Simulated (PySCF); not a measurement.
**C₅H₅ClO: runs on many settings**

Aim: see how C₅H₅ClO (`CC(=O)C#CCCl`) answers to the choice of functional, basis, grid and SCF options.

Computed with PySCF 2.14.0, with density-fitted response routines of our own, on a single molecule in the gas phase. Atoms count from 0, in the outputs and in this text.

### Step 1. The molecule as given

12 atoms, charge 0, multiplicity 1; geometry from: GFN2-xTB.

Bonds of the start (Å): C0–C1 1.51, C1–O2 1.21, C1–C3 1.44, C3–C4 1.21, C4–C5 1.43, C5–Cl6 1.81, C0–H7 1.09, C0–H8 1.09, C0–H9 1.09, C5–H10 1.09, C5–H11 1.09.

### Step 2. Shielding tensors: revPBE/def2-SVPD

Job settings and geometry (Å):

```
{"job": {"kind": "nmr", "xc": "revPBE", "basis": "def2-SVPD", "pop": false}, "charge": 0, "multiplicity": 1}
C     -2.256628     0.405685    -0.168044
C     -1.388357    -0.822959    -0.097674
O     -1.802147    -1.955195    -0.101120
C      0.015486    -0.508310    -0.022867
C      1.203057    -0.314246     0.042591
C      2.598804     0.010826     0.114612
Cl     2.833407     1.801326     0.093902
H     -3.303509     0.119195    -0.222547
H     -1.985686     0.993258    -1.043227
H     -2.085178     1.021452     0.712869
H      3.135894    -0.392424    -0.745475
H      3.036056    -0.359293     1.043343
```

Method: GIAO revPBE/def2-SVPD NMR shielding, non-relativistic, gas phase.

Command:

```sh
$ OMP_NUM_THREADS=1 python probes_run.py task.json out
```

The driver reads the jobs from task.json and runs them one after another.

The program printed:

```text
coarse grid: 11240 points
cycle   1  E = -728.1470134127  dE =  8.493e-01  |g| = 8.326e-01  |ddm| = 9.628e+00
cycle   2  E = -725.8857020934  dE =  2.261e+00  |g| = 2.848e+00  |ddm| = 7.646e+00
cycle   3  E = -728.1611594811  dE = -2.275e+00  |g| = 6.682e-01  |ddm| = 7.082e+00
cycle   4  E = -728.2711412972  dE = -1.100e-01  |g| = 3.309e-01  |ddm| = 1.466e+00
cycle   5  E = -728.2774283405  dE = -6.287e-03  |g| = 2.956e-01  |ddm| = 8.304e-01
cycle   6  E = -728.2978141332  dE = -2.039e-02  |g| = 5.551e-02  |ddm| = 4.858e-01
cycle   7  E = -728.2986759151  dE = -8.618e-04  |g| = 1.556e-02  |ddm| = 1.404e-01
cycle   8  E = -728.2987423035  dE = -6.639e-05  |g| = 3.313e-03  |ddm| = 3.773e-02
cycle   9  E = -728.2987448038  dE = -2.500e-06  |g| = 1.061e-03  |ddm| = 1.011e-02
final grid: 105856 points
cycle  10  E = -728.4158548992  dE =  1.691e-05  |g| = 1.950e-02  |ddm| = 2.256e-01
cycle  11  E = -728.4152340414  dE =  6.209e-04  |g| = 5.792e-02  |ddm| = 9.772e-02
cycle  12  E = -728.4159285142  dE = -6.945e-04  |g| = 5.187e-03  |ddm| = 7.449e-02
cycle  13  E = -728.4159347339  dE = -6.220e-06  |g| = 1.436e-03  |ddm| = 1.038e-02
cycle  14  E = -728.4159351513  dE = -4.173e-07  |g| = 6.666e-04  |ddm| = 2.998e-03
cycle  15  E = -728.4159352698  dE = -1.185e-07  |g| = 1.298e-04  |ddm| = 1.125e-03
cycle  16  E = -728.4159352741  dE = -4.343e-09  |g| = 3.101e-05  |ddm| = 3.350e-04
cycle  17  E = -728.4159352743  dE = -2.296e-10  |g| = 1.018e-05  |ddm| = 8.158e-05
converged SCF energy = -728.4159352743

GIAO shielding tensors (ppm)
atom      isotropic    diamagn.    paramagn.     s11        s22        s33       span
  0 C      158.959     269.308    -110.348    135.576    143.740    197.562     61.986
  1 C       16.463     277.407    -260.945    -67.721      8.391    108.718    176.439
  2 O     -276.206     381.354    -657.560   -822.666   -359.039    353.087   1175.754
  3 C      105.461     229.015    -123.554     34.891     42.904    238.589    203.698
  4 C      106.710     247.307    -140.598     46.757     47.084    226.288    179.531
  5 C      154.380     274.749    -120.369    131.322    148.654    183.164     51.842
  6 Cl     801.467    1147.264    -345.797    565.976    734.966   1103.459    537.483
  7 H       29.827      23.265       6.562     27.194     27.946     34.340      7.146
  8 H       29.318      31.648      -2.330     26.539     29.839     31.577      5.038
  9 H       29.323      31.893      -2.570     26.543     29.843     31.583      5.040
 10 H       27.303      28.244      -0.941     21.487     26.887     33.536     12.049
 11 H       27.310      28.441      -1.131     21.494     26.894     33.541     12.047
```

It took 28 s on 1 thread of Arm Neoverse V1, shared host; peak memory 0.61 GiB.

The references, computed at this level on geometries of the same kind, shield at (ppm): 1H TMS 31.92, 13C TMS 190.4, 17O H2O 336.0. Their shielding less the atom's gives the shift. The references are single molecules in the gas phase, so shifts against H2O, NH3, PH3, H3PO4 or CFCl3 are not on the usual liquid scales and can be off by tens of ppm. Atoms listed in one row are averaged.

| atoms | environment | σ (ppm) | δ (ppm) |
| --- | --- | --- | --- |
| C1 | carbonyl carbon of an ynone | 16.5 | 174.0 |
| C3 | alkyne carbon | 105.5 | 85.0 |
| C4 | alkyne carbon | 106.7 | 83.7 |
| C5 | propargylic sp3 CH2 bonded to Cl | 154.4 | 36.0 |
| C0 | methyl carbon α to a carbonyl | 159.0 | 31.5 |
| H10, H11 | hydrogen on a propargylic sp3 CH2 bonded to Cl | 27.31 | 4.61 |
| H7, H8, H9 | hydrogen on a methyl carbon α to a carbonyl | 29.49 | 2.43 |
| O2 | ketone oxygen | -276.2 | 612.2 |
| Cl6 | chlorine bonded to C | 801 | – |

### Step 3. Spin-spin couplings: mPW1PW91/pcSseg-0

Same as in step 2 but for these lines:

```diff
@@ -1,2 +1,2 @@
-{"job": {"kind": "nmr", "xc": "revPBE", "basis": "def2-SVPD", "pop": false}, "charge": 0, "multiplicity": 1}
+{"job": {"kind": "j", "xc": "mPW1PW91", "basis": "pcSseg-0", "scf": {"conv": 0.1, "max_cycle": 78}}, "charge": 0, "multiplicity": 1}
 C     -2.256628     0.405685    -0.168044
```

Level: mPW1PW91/pcSseg-0 indirect spin-spin coupling, non-relativistic, gas phase.

The program printed:

```text
final grid: 105856 points
cycle   1  E = -727.5566275460  dE =  1.014e+00  |g| = 7.914e-01  |ddm| = 4.001e+00
cycle   2  E = -727.0136306480  dE =  5.430e-01  |g| = 1.792e+00  |ddm| = 4.680e+00
cycle   3  E = -727.6950076590  dE = -6.814e-01  |g| = 1.545e-01  |ddm| = 3.494e+00
cycle   4  E = -727.7003705215  dE = -5.363e-03  |g| = 6.990e-02  |ddm| = 2.953e-01
converged SCF energy = -727.7003705215

Indirect spin-spin couplings (Hz)
  i      j    bonds     total        FC       PSO       DSO        SD
  0 C    1 C    1     96.088    97.446    -1.612     0.255         -
  0 C    2 O    2     -6.170    -8.714     2.504     0.041         -
  0 C    3 C    2     31.860    31.715     0.117     0.028         -
  0 C    4 C    3      4.549     4.442     0.155    -0.048         -
  0 C    7 H    1    142.495   140.263     1.487     0.745         -
  0 C    8 H    1    136.249   133.852     1.632     0.765         -
  0 C    9 H    1    136.094   133.695     1.633     0.766         -
  1 C    2 O    1     28.247     6.940    21.423    -0.116         -
  1 C    3 C    1    165.508   167.477    -2.278     0.309         -
  1 C    4 C    2      2.957     2.741     0.294    -0.078         -
  1 C    5 C    3      4.216     4.184     0.069    -0.037         -
  1 C    7 H    2    -10.265    -9.889    -0.349    -0.027         -
  1 C    8 H    2    -11.886   -11.851    -0.074     0.038         -
  1 C    9 H    2    -11.933   -11.899    -0.074     0.040         -
  1 C   10 H    4     -3.712    -3.583     0.016    -0.145         -
  1 C   11 H    4     -3.707    -3.577     0.016    -0.146         -
  2 O    3 C    2     -2.072    -2.651     0.556     0.022         -
  2 O    4 C    3     -8.640    -7.038    -1.644     0.042         -
  2 O    5 C    4      1.633     1.800    -0.191     0.023         -
  2 O    7 H    3     -0.192    -1.262     1.041     0.029         -
  2 O    8 H    3     -4.087    -4.962     0.621     0.253         -
  2 O    9 H    3     -4.093    -4.964     0.619     0.253         -
  2 O   10 H    5     -2.109    -2.218     0.034     0.075         -
  2 O   11 H    5     -2.108    -2.217     0.034     0.075         -
  3 C    4 C    1    380.256   373.171     6.895     0.190         -
  3 C    5 C    2      6.195     6.735    -0.440    -0.100         -
  3 C    7 H    3      5.711     5.892     0.217    -0.398         -
  3 C    8 H    3      0.680     0.524     0.020     0.135         -
  3 C    9 H    3      0.692     0.536     0.020     0.136         -
  3 C   10 H    3      9.774     9.673     0.431    -0.330         -
  3 C   11 H    3      9.779     9.677     0.434    -0.332         -
  4 C    5 C    1    148.709   150.577    -2.119     0.251         -
  4 C    7 H    4      1.762     1.901     0.204    -0.343         -
  4 C    8 H    4     -0.622    -0.626     0.080    -0.075         -
  4 C    9 H    4     -0.618    -0.623     0.079    -0.075         -
  4 C   10 H    2    -18.273   -18.068    -0.159    -0.046         -
  4 C   11 H    2    -18.297   -18.092    -0.159    -0.046         -
  5 C    7 H    5     -0.250    -0.124     0.083    -0.208         -
  5 C   10 H    1    168.381   166.710     0.687     0.985         -
  5 C   11 H    1    168.423   166.752     0.686     0.985         -
  7 H    8 H    2    -14.195   -12.808     1.140    -2.527         -
  7 H    9 H    2    -14.208   -12.822     1.139    -2.525         -
  7 H   10 H    6     -0.374     0.113     0.324    -0.810         -
  7 H   11 H    6     -0.376     0.111     0.324    -0.811         -
  8 H    9 H    2    -17.662   -16.604     1.223    -2.282         -
  8 H   10 H    6     -0.537    -0.304     0.107    -0.340         -
  8 H   11 H    6     -0.452    -0.019     0.257    -0.691         -
  9 H   10 H    6     -0.452    -0.019     0.258    -0.691         -
  9 H   11 H    6     -0.537    -0.304     0.107    -0.340         -
 10 H   11 H    2    -16.960   -16.150     1.260    -2.070         -
```

It took 5.3 s on 1 thread of Arm Neoverse V1, shared host; peak memory 0.54 GiB.

The run ended normally, but its values are not to be used for the molecule: the SCF threshold of 0.1 Eh is far too loose. Its HOMO lies at -7.78 eV, against -6.22 eV in step 2 (revPBE/def2-SVPD), a different level, so the two don't compare directly.

### Step 4. TDDFT and polarisability: PBE0/6-31G*

Same as in step 3 but for these lines:

```diff
@@ -1,2 +1,2 @@
-{"job": {"kind": "j", "xc": "mPW1PW91", "basis": "pcSseg-0", "scf": {"conv": 0.1, "max_cycle": 78}}, "charge": 0, "multiplicity": 1}
+{"job": {"kind": "uv", "xc": "PBE0", "basis": "6-31G*", "nstates": 12, "ntriplets": 2, "tda": false}, "charge": 0, "multiplicity": 1}
 C     -2.256628     0.405685    -0.168044
```

Level: TDDFT PBE0/6-31G*, vertical, gas phase, core orbitals frozen in the response.

The program printed:

```text
coarse grid: 11240 points
cycle   1  E = -728.3166521592  dE =  1.074e+00  |g| = 8.126e-01  |ddm| = 3.585e+00
cycle   2  E = -727.8510747862  dE =  4.656e-01  |g| = 1.693e+00  |ddm| = 3.907e+00
cycle   3  E = -728.4520095429  dE = -6.009e-01  |g| = 1.932e-01  |ddm| = 2.989e+00
cycle   4  E = -728.4609671169  dE = -8.958e-03  |g| = 6.644e-02  |ddm| = 3.075e-01
cycle   5  E = -728.4619227606  dE = -9.556e-04  |g| = 2.122e-02  |ddm| = 8.298e-02
cycle   6  E = -728.4619995296  dE = -7.677e-05  |g| = 1.169e-02  |ddm| = 2.428e-02
cycle   7  E = -728.4620332287  dE = -3.370e-05  |g| = 2.871e-03  |ddm| = 1.076e-02
cycle   8  E = -728.4620349150  dE = -1.686e-06  |g| = 8.222e-04  |ddm| = 4.400e-03
final grid: 105856 points
cycle   9  E = -728.3993452071  dE = -5.937e-06  |g| = 1.093e-02  |ddm| = 3.012e-02
cycle  10  E = -728.3992782760  dE =  6.693e-05  |g| = 2.118e-02  |ddm| = 3.469e-02
cycle  11  E = -728.3993708697  dE = -9.259e-05  |g| = 2.050e-03  |ddm| = 2.580e-02
cycle  12  E = -728.3993718015  dE = -9.318e-07  |g| = 2.215e-04  |ddm| = 2.310e-03
cycle  13  E = -728.3993718145  dE = -1.305e-08  |g| = 5.836e-05  |ddm| = 4.957e-04
cycle  14  E = -728.3993718154  dE = -8.226e-10  |g| = 1.933e-05  |ddm| = 1.136e-04
converged SCF energy = -728.3993718154

Static polarisability (au): isotropic 62.912, principal 35.846 55.600 97.290

Singlet excitations
state   eV       nm        f      main configurations
  1   4.0060    309.5   0.00008   H->L 0.98
  2   5.0989    243.2   0.00014   H-1->L 0.94
  3   5.7196    216.8   0.03075   H-2->L 0.55, H->L+1 0.28, H-1->L+1 0.12
  4   6.0382    205.3   0.00070   H-2->L+1 0.96
  5   6.1493    201.6   0.02208   H->L+1 0.65, H-1->L+1 0.16, H-2->L 0.14
  6   6.5856    188.3   0.03706   H-3->L 0.74, H-1->L+1 0.14
  7   6.6888    185.4   0.00070   H-4->L 0.91
  8   6.7648    183.3   0.09362   H-4->L+1 0.54, H-1->L+1 0.20, H-3->L 0.15
  9   6.7998    182.3   0.00002   H-3->L+1 0.93
 10   7.3964    167.6   0.52288   H-4->L+1 0.41, H-1->L+1 0.30, H-2->L 0.10
 11   8.3836    147.9   0.00014   H-6->L 0.93
 12   8.3935    147.7   0.06191   H-5->L 0.70, H->L+2 0.21

Triplet excitations (Tamm-Dancoff, eV): 3.3985 4.1931
```

It took 12 s on 1 thread of Arm Neoverse V1, shared host; peak memory 0.57 GiB.

Frontier orbitals and where they lie:

| orbital | eV | atoms |
| --- | --- | --- |
| HOMO−3 | -8.99 | Cl6 80 %, C4 8 %, C3 6 % |
| HOMO−2 | -8.32 | C3 35 %, C4 28 %, O2 12 % |
| HOMO−1 | -8.30 | C3 34 %, C4 33 %, Cl6 22 % |
| HOMO | -7.62 | O2 71 %, C0 10 %, C3 8 % |
| LUMO | -1.45 | C1 32 %, O2 26 %, C4 24 % |
| LUMO+1 | -0.54 | Cl6 32 %, C5 28 %, C3 22 % |
| LUMO+2 | 1.94 | C5 26 %, C4 16 %, Cl6 14 % |

With each of the 12 states as a Gaussian band of 0.4 eV half-width at 1/e, the curve within the window shown has maxima at 168 nm (ε 22,000), 148 nm (ε 2,600) L/(mol cm). Beyond the last state computed it falls off for lack of states. The curve at chosen wavelengths:

```
 nm  ε (L/mol/cm)
143          1432
152          2344
161         11197
170         20853
178         10610
187          5774
196          3116
205          1921
214          1681
223          1202
231           623
240           202
249            49
258            11
267             3
276             1
284             2
293             2
302             3
311             3
320             3
329             2
337             2
346             1
355             1
364             0
```

Further results of this job:

| property | computed |
| --- | --- |
| dipole moment (D) | 1.44 |
| polarisability (Å³) | 9.32 |
| HOMO–LUMO gap (eV) | 6.18 |
| −ε(HOMO) (eV) | 7.62 |

(Part 1 of 2 ends here.)
